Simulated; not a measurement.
# ZrNbSe3: from a guess to a relaxed structure

Where does this trial cell of ZrNbSe3 go when cell and atoms are let free?

Program: an electronic-structure code. Level of theory: DFT PBE, scalar-relativistic, plane waves, PAW. These are calculated values, not measurements.

1 further run of the same task is left out (set aside as unsound or not needed).

### 1 The system as given

It takes space group P4mm (No. 99, tetragonal). Conventional cell: a = 4.554 Å, b = 4.554 Å, c = 4.631 Å, α = 90.00°, β = 90.00°, γ = 90.00°. Zr (site symmetry 4mm) is surrounded by 12 Se at 3.18 to 3.32 Å. Nb (site symmetry 4mm) has 6 Se at 2.11 to 2.52 Å in its first shell of neighbours. Around Se (site symmetry 4mm) lie 2 Nb at 2.11 to 2.52 Å. Around Se (site symmetry 2mm) lie 2 Nb at 2.28 Å and 4 Zr at 3.18 to 3.32 Å.

Coordinates:

```cif
data_structure
_symmetry_space_group_name_H-M 'P 1'
_symmetry_Int_Tables_number 1
_cell_length_a 4.5542
_cell_length_b 4.5542
_cell_length_c 4.6306
_cell_angle_alpha 90.000
_cell_angle_beta 90.000
_cell_angle_gamma 90.000
_cell_volume 96.04
loop_
_atom_site_label
_atom_site_type_symbol
_atom_site_fract_x
_atom_site_fract_y
_atom_site_fract_z
_atom_site_occupancy
Zr1 Zr 0.00000 0.00000 0.01800 1
Nb1 Nb 0.50000 0.50000 0.50000 1
Se1 Se 0.50000 0.50000 0.04400 1
Se2 Se 0.50000 0.00000 0.54000 1
Se3 Se 0.00000 0.50000 0.54000 1
```

A structure generator made this guess: species swapped into a database cell of KNbO3 (P4mm, No. 99), with Zr on the K sites and Se on the O sites. The dimensions are guesses.

### 2 The guess as it stands, on a coarse mesh

input.yaml reads:

```yaml
crystal:
  lattice:
    - [4.5542428, 0.0, 0.0]
    - [0.0, 4.5542428, 0.0]
    - [0.0, 0.0, 4.63060289]
  atoms:
    - { symbol: Zr, position: [0.0, 0.0, 0.018] }
    - { symbol: Nb, position: [0.5, 0.5, 0.5] }
    - { symbol: Se, position: [0.5, 0.5, 0.044] }
    - { symbol: Se, position: [0.5, 0.0, 0.54000002] }
    - { symbol: Se, position: [0.0, 0.5, 0.54000002] }
basis:
  ecutwfc: 420
kpoints:
  mp_grid: { grid: [4, 4, 4] }
hamiltonian:
  xc: pbe
scf:
  occupations: { method: gaussian, width: 0.1 }
  lower_state_search: "off"
output:
  forces: true
  stress: true
  eigenvalues: true
```

Launch:

```bash
$ dft run input.yaml --threads 1 --pin off --max-ram 2560MiB --backend cpu --events-out ev --progress --plain --runs-dir out
```

Log, shortened:

```text
Warning: RAYON_NUM_THREADS=1 ignored (pool sized by the plan → 1); use --threads N
[...]
Pseudopotentials: kind: paw
Pseudopotential: Zr, paw, valence charge 12, recommended cutoff 420 eV (normal), Zr.paw
Pseudopotential: Nb, paw, valence charge 13, recommended cutoff 420 eV (normal), Nb.paw
Pseudopotential: Se, paw, valence charge 16, recommended cutoff 420 eV (normal), Se.paw
Functional definition: PBE
[...]
Crystal: 5 atoms, lattice volume = 96.044 Å³
Basis set: ecut = 420 eV, 1871 PW (Γ), exchange–correlation on 64×64×64 points (8 copies of the dense FFT grid, shifted against one another)
Bands: 44, of which v1, the nominal top of the filled ones, is band 37 counted from 1 (36 counted from 0)
Symmetry: 8 space group operations
[...]
SCF converged after 8 iterations
Free energy (F): -25140.494681 eV
[...]
E sigma→0 (E₀):  -25140.477156 eV
Entropy (-TS):   -0.035050 eV (-7.010 meV/atom)
Fermi energy:    15.171805 eV
[...]
--- Forces (eV/Å), atoms counted from 1 ---
  atom   1  Zr     0.00000000     0.00000000    -0.27484278
  atom   2  Nb    -0.00000000     0.00000000     5.29373269
  atom   3  Se    -0.00000000     0.00000000    -7.26028884
  atom   4  Se     0.00000000     0.00000000     1.12073273
  atom   5  Se     0.00000000     0.00000000     1.12073273
[...]
--- Stress (GPa, compression-positive) ---
       35.542838       0.000000      -0.000000
        0.000000      35.542838       0.000000
       -0.000000       0.000000      39.095600
  P = ⅓ Tr σ = 36.7271 GPa (367.271 kbar)
--- Band table (eV; the first three rows and the last of 18) ---
[...]
```

Wall time 3.1 s (1 thread of Intel Xeon 6975P-C (Granite Rapids), shared host); peak memory 0.4 GiB.

From the probe: pressure 36.7 GPa, largest force 7.26 eV/Å, gap on this mesh none (metal). A guess like this is first relaxed loosely on the coarse mesh.

(Part 1 of 3 ends here.)
